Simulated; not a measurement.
# H2S2 at HSE06/STO-3G

Aim: the electronic atomisation energy of H2S2 at HSE06/STO-3G, from 3 runs. 

The results are computed with an electronic-structure code.

29 further runs of the same task are left out: 29 set aside as unsound or not needed.

### 1 The structure to begin with

H2S2 has 4 atoms, charge 0, and is taken as a singlet. The coordinates come from a GFN2-xTB relaxation.

Bond lengths: S1–S2 2.045 Å, S1–H3 1.340 Å, S2–H4 1.340 Å. Angles: S1–S2–H4 98.2°, S2–S1–H3 98.1°.

### 2 A single-point energy at HSE06/STO-3G

Contents of job.yaml:

```yaml
crystal:
  periodic: [false, false, false]
  atoms:
    - {symbol: S, position_ang: [-0.427380, -0.511820, -0.893940]}
    - {symbol: S, position_ang: [-0.422510, 0.717510, 0.740680]}
    - {symbol: H, position_ang: [0.706880, -0.077850, -1.459730]}
    - {symbol: H, position_ang: [0.143010, -0.127830, 1.612990]}
basis:
  gaussian: {orbitals: STO-3G}
accuracy: high
hamiltonian: {xc: hse06}
```

Command:

```bash
$ dft run job.yaml --threads 1 --pin off --max-ram 2610MiB --events-out events.jsonl --progress --plain --runs-dir runs
```

Output:

```text
Warning: RAYON_NUM_THREADS=1 ignored (pool sized by the plan → 1); use --threads N
Functional definition: HSE06
  name "HSE06"
  parameter a = 0.25
  parameter omega = 0.11/bohr
  exchange = pbe_x - a*pbe_x_sr(omega) + a*exact_x_sr(omega)
  correlation = pbe_c
344 factors; integrals over basis functions are off by at most 1.3e-8 eV
53 factors; integrals over basis functions are off by at most 1.3e-9 eV
mean field evaluation 1: about -21454.9159 eV, gradient 4.3e0 eV
mean field evaluation 2: about -21455.0137 eV, gradient 1.3e0 eV
mean field evaluation 4: about -21455.0217 eV, gradient 1.4e-2 eV
mean field evaluation 8: about -21455.0211 eV, gradient 2.2e-4 eV
mean field -21455.02111749 eV, -788.4574833323 hartree, gradient 5.1e-8 eV, S^2 0.000000; 0 other end points of the search recorded, 0 dependent functions left out
reference -21455.02111906 eV, -788.4574833900 hartree; 17, 17 occupied and 3, 3 virtual orbitals, 344 factors
Total energy: -21455.02111906 eV, -788.4574833900 hartree
```

Run time: 1.2 s. Hardware: 1 thread of Arm Neoverse V1, shared host; peak memory 0.091 GiB.

### 3 The H atom, same level

Contents of job.yaml:

```yaml
crystal:
  periodic: [false, false, false]
  atoms:
    - {symbol: H, position_ang: [0.000000, 0.000000, 0.000000]}
basis:
  gaussian:
    orbitals: STO-3G
magnetization:
  spin_polarized: true
  initial_magnetization: 1
hamiltonian:
  xc: {name: HSE06}
accuracy: high
```

Command:

```bash
$ dft run job.yaml --threads 1 --pin off --max-ram 2610MiB --events-out events.jsonl --progress --plain --runs-dir runs
```

Output (excerpt; [...] marks lines left out):

```text
Warning: RAYON_NUM_THREADS=1 ignored (pool sized by the plan → 1); use --threads N
[... 6 set-up lines as earlier in the session ...]
1 factors; integrals over basis functions are off by at most 4.6e-10 eV
1 factors; integrals over basis functions are off by at most 1.8e-10 eV
mean field evaluation 1: about -12.6861 eV, gradient 0.0e0 eV
mean field evaluation 2: about -12.6860 eV, gradient 0.0e0 eV
mean field -12.68600353 eV, -0.4662020310 hartree, gradient 0.0e0 eV, S^2 0.750000; 0 other end points of the search recorded, 0 dependent functions left out
reference -12.68600463 eV, -0.4662020713 hartree; 1, 0 occupied and 0, 1 virtual orbitals, 1 factors
Total energy: -12.68600463 eV, -0.4662020713 hartree
```

Wall time 0.14 s (1 thread of Arm Neoverse V1, shared host).

### 4 The S atom

Contents of run.yaml:

```yaml
crystal:
  periodic: [false, false, false]
  atoms:
    - {symbol: S, position_ang: [0.000000, 0.000000, 0.000000]}
basis:
  gaussian:
    orbitals: STO-3G
magnetization:
  spin_polarized: true
  initial_magnetization: 2
hamiltonian:
  xc: {name: HSE06}
accuracy: high
```

Run the same way, it converges to -393.53867 Eh (log not shown).

### 5 Summary of results

Level: HSE06/STO-3G.

| quantity | value |
| --- | --- |
| molecule: total energy | -788.45748 Eh |
| H atom: total energy | -0.46620 Eh |
| H atom: ⟨S²⟩ | 0.750 |
| S atom: total energy | -393.53867 Eh |
| S atom: ⟨S²⟩ | 2.000 |
| electronic atomisation energy | 12.184 eV |

Taking the molecule apart into free atoms costs 12.18 eV (281 kcal/mol), before zero-point energy and without spin-orbit coupling. In a minimal basis such a difference can be off by several eV, whatever the method.
